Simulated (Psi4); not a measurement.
# CuCl (cuprous chloride) at HF/aug-cc-pVDZ (sweep point 1)

What is the vertical electron affinity of CuCl (cuprous chloride) at HF/aug-cc-pVDZ (sweep point 1)? 

The calculation is run with Psi4 1.11.

2 further runs of the same task are left out: 2 that didn't finish.

## (1) The system as given

CuCl: 2 atoms, total charge 0, spin state singlet. SMILES: `[Cl][Cu]`. The coordinates come from a PBE0-D4/def2-TZVP relaxation.

Bond lengths: Cl1–Cu2 2.076 Å.

## (2) A single-point energy at HF/aug-cc-pVDZ (sweep point 1)

clcu.dat

```
memory 1600 mb

molecule molecule1 {
  Cl     0.898300    -0.345200     0.446400
  Cu    -0.868800     0.285000    -0.442400
  units angstrom
  symmetry c1
}

set {
  basis     aug-cc-pVDZ
  reference rhf
  puream    true
  scf_type  pk
}

e_tot = energy('hf')
```

Run with:

```console
$ psi4 -n 1 clcu.dat clcu.out
```

clcu.out:

```text
Psi4 1.11 release

   => Loading Basis Set <=

    Name: AUG-CC-PVDZ
    Role: ORBITAL
    Keyword: BASIS

         ---------------------------------------------------------
                                   SCF
                              RHF Reference
                        1 Threads,   1525 MiB Core
         ---------------------------------------------------------

  ==> Geometry <==

    Molecular point group: c1
    Full point group: C_inf_v

    Geometry (in Angstrom), charge = 0, multiplicity = 1:

       Center              X                  Y                   Z               Mass
    ------------   -----------------  -----------------  -----------------  -----------------
         CL          -0.000000000000     0.000000000000     1.334460353147    34.968852682000
         CU           0.000000000000    -0.000000000000    -0.741535766791    62.929597720000

  Running in c1 symmetry.

  Rotational constants: A = ************  B =      0.17401  C =      0.17401 [cm^-1]
  Rotational constants: A = ************  B =   5216.79298  C =   5216.79298 [MHz]
  Nuclear repulsion =  125.667077291083629

  Charge       = 0
  Multiplicity = 1
  Electrons    = 46
  Nalpha       = 23
  Nbeta        = 23

  ==> Algorithm <==

  SCF Algorithm Type is PK.
  DIIS enabled.
  MOM disabled.
  Fractional occupation disabled.
  Guess Type is SAD.
  Energy threshold   = 1.00e-06
  Density threshold  = 1.00e-06
  Integral threshold = 1.00e-12

  ==> Primary Basis <==

  Basis Set: AUG-CC-PVDZ
    Blend: AUG-CC-PVDZ
    Number of shells: 30
    Number of basis functions: 86
    Number of Cartesian functions: 98
    Spherical Harmonics?: true
    Max angular momentum: 3

  ==> Integral Setup <==

  Using in-core PK algorithm.
   Calculation information:
      Number of atoms:                   2
      Number of AO shells:              30
      Number of primitives:            231
      Number of atomic orbitals:        98
      Number of basis functions:        86

      Integral cutoff                 1.00e-12
      Number of threads:                 1

  Performing in-core PK
  Using 13998822 doubles for integral storage.
  We computed 108330 shell quartets total.
  Whereas there are 108345 unique shell quartets.

  ==> DiskJK: Disk-Based J/K Matrices <==

    J tasked:                  Yes
    K tasked:                  Yes
    wK tasked:                  No
    Memory [MiB]:             1144
    Schwarz Cutoff:          1E-12

  Minimum eigenvalue in the overlap matrix is 9.3848564073E-04.
  Reciprocal condition number of the overlap matrix is 1.9882856224E-04.
    Using symmetric orthogonalization.

  ==> Pre-Iterations <==

  SCF Guess: Superposition of Atomic Densities via on-the-fly atomic UHF (no occupation information).

   -------------------------
    Irrep   Nso     Nmo
   -------------------------
     A         86      86
   -------------------------
    Total      86      86
   -------------------------

  ==> Iterations <==

                        Total Energy        Delta E     RMS |[F,P]|

   @RHF iter SAD: -2095.10746036735964   -2.09511e+03   0.00000e+00
   @RHF iter   1: -2096.12906979480158   -1.02161e+00   4.20778e-02 ADIIS/DIIS
   @RHF iter   2: -2056.52684117015542    3.96022e+01   8.27552e-02 ADIIS/DIIS
   @RHF iter   3: -2098.30458152326219   -4.17777e+01   1.45049e-02 ADIIS/DIIS
   @RHF iter   4: -2098.52565227687774   -2.21071e-01   1.50748e-03 ADIIS/DIIS
   @RHF iter   5: -2098.53098136505832   -5.32909e-03   2.89766e-04 ADIIS/DIIS
   @RHF iter   6: -2098.53153806914179   -5.56704e-04   1.99442e-04 ADIIS/DIIS
   @RHF iter   7: -2098.53171116121621   -1.73092e-04   5.00015e-05 DIIS
   @RHF iter   8: -2098.53173354197543   -2.23808e-05   1.74291e-05 DIIS
   @RHF iter   9: -2098.53173588523896   -2.34326e-06   6.08494e-06 DIIS
   @RHF iter  10: -2098.53173672413141   -8.38892e-07   4.66921e-06 DIIS
   @RHF iter  11: -2098.53173691641496   -1.92284e-07   1.47682e-06 DIIS
   @RHF iter  12: -2098.53173694520729   -2.87923e-08   2.00447e-07 DIIS
  Energy and wave function converged.

  ==> Post-Iterations <==

    Orbital Energies [Eh]
    ---------------------

    Doubly Occupied:

       1A   -328.843453     2A   -104.752549     3A    -40.869602
       4A    -35.669759     5A    -35.669759     6A    -35.667113
       7A    -10.478991     8A     -7.945832     9A     -7.944202
      10A     -7.944202    11A     -5.060855    12A     -3.376988
      13A     -3.373129    14A     -3.373129    15A     -1.000334
      16A     -0.550618    17A     -0.550618    18A     -0.549488
      19A     -0.540336    20A     -0.540336    21A     -0.409950
      22A     -0.389723    23A     -0.389723

    Virtual:

      24A     -0.018029    25A      0.027635    26A      0.027635
      27A      0.038438    28A      0.046656    29A      0.100413
      30A      0.100413    31A      0.136848    32A      0.173944
      33A      0.188917    34A      0.188917    35A      0.190152
      36A      0.190152    37A      0.240908    38A      0.248688
      39A      0.248688    40A      0.261742    41A      0.352126
      42A      0.352126    43A      0.374248    44A      0.507588
      45A      0.548195    46A      0.548195    47A      0.625866
      48A      0.625866    49A      0.694048    50A      0.735897
      51A      0.735897    52A      0.841279    53A      0.841279
      54A      0.938926    55A      1.030079    56A      1.030079
      57A      1.219006    58A      1.436348    59A      1.479173
      60A      1.479173    61A      1.509279    62A      1.509279
      63A      1.534070    64A      1.669099    65A      1.669099
      66A      1.696674    67A      1.696674    68A      1.735312
      69A      1.735312    70A      1.823474    71A      1.895887
      72A      1.895887    73A      1.939313    74A      2.501851
      75A      3.418072    76A      3.418072    77A      3.485423
      78A      3.485423    79A      3.563016    80A      6.281095
      81A      6.281095    82A      6.297101    83A      6.297101
      84A      6.406144    85A      6.406144    86A      6.633476

    Final Occupation by Irrep:
              A
    DOCC [    23 ]
    NA   [    23 ]
    NB   [    23 ]

  @RHF Final Energy: -2098.53173694520729

   => Energetics <=

    Nuclear Repulsion Energy =            125.6670772910836291
    One-Electron Energy =               -3176.6163620541387900
    Two-Electron Energy =                 952.4175478178477761
    Total Energy =                      -2098.5317369452072853

Computation Completed

Properties will be evaluated at   0.000000,   0.000000,   0.000000 [a0]

Properties computed using the SCF density matrix

 Multipole Moments:

 ------------------------------------------------------------------------------------
     Multipole            Electronic (a.u.)      Nuclear  (a.u.)        Total (a.u.)
 ------------------------------------------------------------------------------------

 L = 1.  Multiply by 2.5417464519 to convert [e a0] to [Debye]
 Dipole X            :         -0.0000000           -0.0000000           -0.0000000
 Dipole Y            :         -0.0000000            0.0000000           -0.0000000
 Dipole Z            :         -4.7676903            2.2323122           -2.5353780
 Magnitude           :                                                    2.5353780

 ------------------------------------------------------------------------------------

	total time  =         53 seconds =       0.88 minutes

    Psi4 run time: 0:00:53.07
```

It took 54 s on 1 thread of AMD EPYC 7R43 (Zen 3), shared host; peak memory 1.3 GiB.

## (3) The doublet anion at the same level

job.inp

```
memory 1600 mb

molecule mol {
  -1 2
  Cl     0.898300    -0.345200     0.446400
  Cu    -0.868800     0.285000    -0.442400
  symmetry c1
}

set {
  reference uhf
  puream    true
  scf_type  pk
  maxiter   100
}

E, wfn = energy('hf/aug-cc-pVDZ', return_wfn=True)
print_variables()
```

Run with:

```console
$ psi4 -i job.inp -o job.out -n 1
```

job.out:

```text
Psi4 1.11 release

   => Loading Basis Set <=

    Name: AUG-CC-PVDZ
    Role: ORBITAL
    Keyword: BASIS

         ---------------------------------------------------------
                                   SCF
                              UHF Reference
                        1 Threads,   1525 MiB Core
         ---------------------------------------------------------

  ==> Geometry <==

    Molecular point group: c1
    Full point group: C_inf_v

    Geometry (in Angstrom), charge = -1, multiplicity = 2:

       Center              X                  Y                   Z               Mass
    ------------   -----------------  -----------------  -----------------  -----------------
         CL          -0.000000000000     0.000000000000     1.334460353147    34.968852682000
         CU           0.000000000000    -0.000000000000    -0.741535766791    62.929597720000

  Running in c1 symmetry.

  Rotational constants: A = ************  B =      0.17401  C =      0.17401 [cm^-1]
  Rotational constants: A = ************  B =   5216.79298  C =   5216.79298 [MHz]
  Nuclear repulsion =  125.667077291083629

  Charge       = -1
  Multiplicity = 2
  Electrons    = 47
  Nalpha       = 24
  Nbeta        = 23

  ==> Algorithm <==

  SCF Algorithm Type is PK.
  DIIS enabled.
  MOM disabled.
  Fractional occupation disabled.
  Guess Type is SAD.
  Energy threshold   = 1.00e-06
  Density threshold  = 1.00e-06
  Integral threshold = 1.00e-12

  ==> Primary Basis <==

  Basis Set: AUG-CC-PVDZ
    Blend: AUG-CC-PVDZ
    Number of shells: 30
    Number of basis functions: 86
    Number of Cartesian functions: 98
    Spherical Harmonics?: true
    Max angular momentum: 3

  ==> Integral Setup <==

  Using in-core PK algorithm.
   Calculation information:
      Number of atoms:                   2
      Number of AO shells:              30
      Number of primitives:            231
      Number of atomic orbitals:        98
      Number of basis functions:        86

      Integral cutoff                 1.00e-12
      Number of threads:                 1

  Performing in-core PK
  Using 13998822 doubles for integral storage.
  We computed 108330 shell quartets total.
  Whereas there are 108345 unique shell quartets.

  ==> DiskJK: Disk-Based J/K Matrices <==

    J tasked:                  Yes
    K tasked:                  Yes
    wK tasked:                  No
    Memory [MiB]:             1144
    Schwarz Cutoff:          1E-12

  Minimum eigenvalue in the overlap matrix is 9.3848564073E-04.
  Reciprocal condition number of the overlap matrix is 1.9882856224E-04.
    Using symmetric orthogonalization.

  ==> Pre-Iterations <==

  SCF Guess: Superposition of Atomic Densities via on-the-fly atomic UHF (no occupation information).

   -------------------------
    Irrep   Nso     Nmo
   -------------------------
     A         86      86
   -------------------------
    Total      86      86
   -------------------------

  ==> Iterations <==

                        Total Energy        Delta E     RMS |[F,P]|

   @UHF iter SAD: -2095.10746036735964   -2.09511e+03   0.00000e+00
   @UHF iter   1: -2095.80761447780606   -7.00154e-01   4.32697e-02 ADIIS/DIIS
   @UHF iter   2: -2055.65305447543233    4.01546e+01   8.36792e-02 ADIIS/DIIS
   @UHF iter   3: -2098.35511206133106   -4.27021e+01   1.03603e-02 ADIIS/DIIS
   @UHF iter   4: -2098.53827129443425   -1.83159e-01   1.13833e-03 ADIIS/DIIS
   @UHF iter   5: -2098.55039283171436   -1.21215e-02   5.09333e-04 ADIIS/DIIS
   @UHF iter   6: -2098.55345196663711   -3.05913e-03   5.24719e-04 ADIIS/DIIS
   @UHF iter   7: -2098.55510741671515   -1.65545e-03   1.75645e-04 ADIIS/DIIS
   @UHF iter   8: -2098.55591457244054   -8.07156e-04   1.06018e-04 ADIIS/DIIS
   @UHF iter   9: -2098.55605673258970   -1.42160e-04   3.42216e-05 DIIS
   @UHF iter  10: -2098.55611771183112   -6.09792e-05   2.00353e-05 DIIS
   @UHF iter  11: -2098.55611961543627   -1.90361e-06   4.26088e-06 DIIS
   @UHF iter  12: -2098.55611981401444   -1.98578e-07   1.64471e-06 DIIS
   @UHF iter  13: -2098.55611986976101   -5.57466e-08   7.83021e-07 DIIS
  Energy and wave function converged.

  ==> Post-Iterations <==

   @Spin Contamination Metric:   3.493471024E-03
   @S^2 Expected:                7.500000000E-01
   @S^2 Observed:                7.534934710E-01
   @S   Expected:                5.000000000E-01
   @S   Observed:                5.000000000E-01

    Orbital Energies [Eh]
    ---------------------

    Alpha Occupied:

       1A   -328.628517     2A   -104.597176     3A    -40.655664
       4A    -35.455183     5A    -35.455183     6A    -35.453117
       7A    -10.324061     8A     -7.791230     9A     -7.789281
      10A     -7.789281    11A     -4.845856    12A     -3.159643
      13A     -3.157217    14A     -3.157217    15A     -0.848182
      16A     -0.354395    17A     -0.338058    18A     -0.338058
      19A     -0.323715    20A     -0.323715    21A     -0.240507
      22A     -0.232605    23A     -0.232605    24A     -0.031627

    Alpha Virtual:

      25A      0.128309    26A      0.128309    27A      0.131213
      28A      0.154025    29A      0.241638    30A      0.241638
      31A      0.250058    32A      0.297981    33A      0.300795
      34A      0.300795    35A      0.342523    36A      0.342523
      37A      0.401341    38A      0.405125    39A      0.405125
      40A      0.414917    41A      0.511721    42A      0.525097
      43A      0.525097    44A      0.677803    45A      0.692558
      46A      0.692558    47A      0.781963    48A      0.781963
      49A      0.844815    50A      0.926786    51A      0.926786
      52A      1.026295    53A      1.026295    54A      1.122123
      55A      1.180582    56A      1.180582    57A      1.374755
      58A      1.598051    59A      1.628035    60A      1.628035
      61A      1.662811    62A      1.662811    63A      1.718900
      64A      1.877910    65A      1.877910    66A      1.905621
      67A      1.905621    68A      1.937140    69A      1.937140
      70A      2.002995    71A      2.099067    72A      2.099067
      73A      2.126808    74A      2.691229    75A      3.629694
      76A      3.629694    77A      3.700262    78A      3.700262
      79A      3.777317    80A      6.496327    81A      6.496327
      82A      6.514024    83A      6.514024    84A      6.622597
      85A      6.622597    86A      6.849456

    Beta Occupied:

       1A   -328.627957     2A   -104.596809     3A    -40.656124
       4A    -35.456316     5A    -35.456316     6A    -35.453279
       7A    -10.323579     8A     -7.789823     9A     -7.789204
      10A     -7.789204    11A     -4.845620    12A     -3.161828
      13A     -3.157834    14A     -3.157834    15A     -0.845224
      16A     -0.346991    17A     -0.342036    18A     -0.342036
      19A     -0.324630    20A     -0.324630    21A     -0.235532
      22A     -0.232670    23A     -0.232670

    Beta Virtual:

      24A      0.130327    25A      0.135919    26A      0.135919
      27A      0.138583    28A      0.221319    29A      0.262565
      30A      0.268497    31A      0.268497    32A      0.302591
      33A      0.302591    34A      0.310367    35A      0.353111
      36A      0.353111    37A      0.421432    38A      0.421432
      39A      0.427153    40A      0.436481    41A      0.524790
      42A      0.538214    43A      0.538214    44A      0.690996
      45A      0.693035    46A      0.693035    47A      0.786649
      48A      0.786649    49A      0.852325    50A      0.935419
      51A      0.935419    52A      1.037363    53A      1.037363
      54A      1.132719    55A      1.182758    56A      1.182758
      57A      1.379048    58A      1.601475    59A      1.628328
      60A      1.628328    61A      1.665171    62A      1.665171
      63A      1.728843    64A      1.883183    65A      1.883183
      66A      1.913594    67A      1.913594    68A      1.942699
      69A      1.942699    70A      2.009231    71A      2.104807
      72A      2.104807    73A      2.133319    74A      2.694524
      75A      3.630711    76A      3.630711    77A      3.701047
      78A      3.701047    79A      3.782185    80A      6.496105
      81A      6.496105    82A      6.512634    83A      6.512634
      84A      6.622598    85A      6.622598    86A      6.850213

    Final Occupation by Irrep:
              A
    DOCC [    23 ]
    SOCC [     1 ]
    NA   [    24 ]
    NB   [    23 ]

  @UHF Final Energy: -2098.55611986976101

   => Energetics <=

    Nuclear Repulsion Energy =            125.6670772910836291
    One-Electron Energy =               -3185.4357828506354053
    Two-Electron Energy =                 961.2125856897904441
    Total Energy =                      -2098.5561198697610052

  UHF NO Occupations:
  HONO-2 :   22  A 1.9994910
  HONO-1 :   23  A 1.9994122
  HONO-0 :   24  A 1.0000000
  LUNO+0 :   25  A 0.0005878
  LUNO+1 :   26  A 0.0005090
  LUNO+2 :   27  A 0.0005090
  LUNO+3 :   28  A 0.0000685

Computation Completed

Properties will be evaluated at   0.000000,   0.000000,   0.000000 [a0]

Properties computed using the SCF density matrix

 Multipole Moments:

 ------------------------------------------------------------------------------------
     Multipole            Electronic (a.u.)      Nuclear  (a.u.)        Total (a.u.)
 ------------------------------------------------------------------------------------

 L = 1.  Multiply by 2.5417464519 to convert [e a0] to [Debye]
 Dipole X            :         -0.0000000           -0.0000000           -0.0000000
 Dipole Y            :         -0.0000000            0.0000000           -0.0000000
 Dipole Z            :         -1.3266468            2.2323122            0.9056655
 Magnitude           :                                                    0.9056655

 ------------------------------------------------------------------------------------

	total time  =         60 seconds =       1.00 minutes

  Variable Map:
  ----------------------------------------------------------------------------
  "CURRENT ENERGY"           =>   -2098.556119869761
  "CURRENT REFERENCE ENERGY" =>   -2098.556119869761
  "DD SOLVATION ENERGY"      =>       0.000000000000
  "HF KINETIC ENERGY"        =>    2098.644486644836
  "HF POTENTIAL ENERGY"      =>   -4197.200606514598
  "HF TOTAL ENERGY"          =>   -2098.556119869761
  "HF VIRIAL RATIO"          =>       1.999957893404
  "NUCLEAR REPULSION ENERGY" =>     125.667077291084
  "ONE-ELECTRON ENERGY"      =>   -3185.435782850635
  "PCM POLARIZATION ENERGY"  =>       0.000000000000
  "PE ENERGY"                =>       0.000000000000
  "SCF ITERATION ENERGY"     =>   -2098.556119869761
  "SCF ITERATIONS"           =>      13.000000000000
  "SCF TOTAL ENERGY"         =>   -2098.556119869761
  "TWO-ELECTRON ENERGY"      =>     961.212585689790

  Array Variable Map:
  ----------------------------------------------------------------------------
  "CURRENT DIPOLE"           =>      -0.000000000906 ... 0.905665453205 1 by 3
  "SCF DIPOLE"               =>      -0.000000000906 ... 0.905665453205 1 by 3
  "SCF TOTAL ENERGIES"       =>   -2095.107460367360 ... -2098.556119869761 1 by 14

    Psi4 run time: 0:01:00.50
```

Wall time 62 s (1 thread of AMD EPYC 7R43 (Zen 3), shared host); peak memory 1.3 GiB.

## (4) Outcome

At HF/aug-cc-pVDZ (sweep point 1):

| quantity | value |
| --- | --- |
| singlet CuCl: total energy | -2098.53174 Eh |
| singlet CuCl: dipole moment | 6.44 D |
| singlet CuCl: HOMO energy | -10.60 eV |
| singlet CuCl: LUMO energy | -0.49 eV |
| singlet CuCl: HOMO–LUMO gap | 10.11 eV |
| doublet anion: total energy | -2098.55612 Eh |
| doublet anion: HOMO energy (highest over α and β) | -0.86 eV |
| doublet anion: LUMO energy (lowest over α and β) | 3.49 eV |
| doublet anion: ⟨S²⟩ | 0.753 |
| vertical electron affinity (to the doublet anion) | 0.663 eV |

In words: At fixed nuclei the extra electron is bound by 0.66 eV (15.3 kcal/mol).
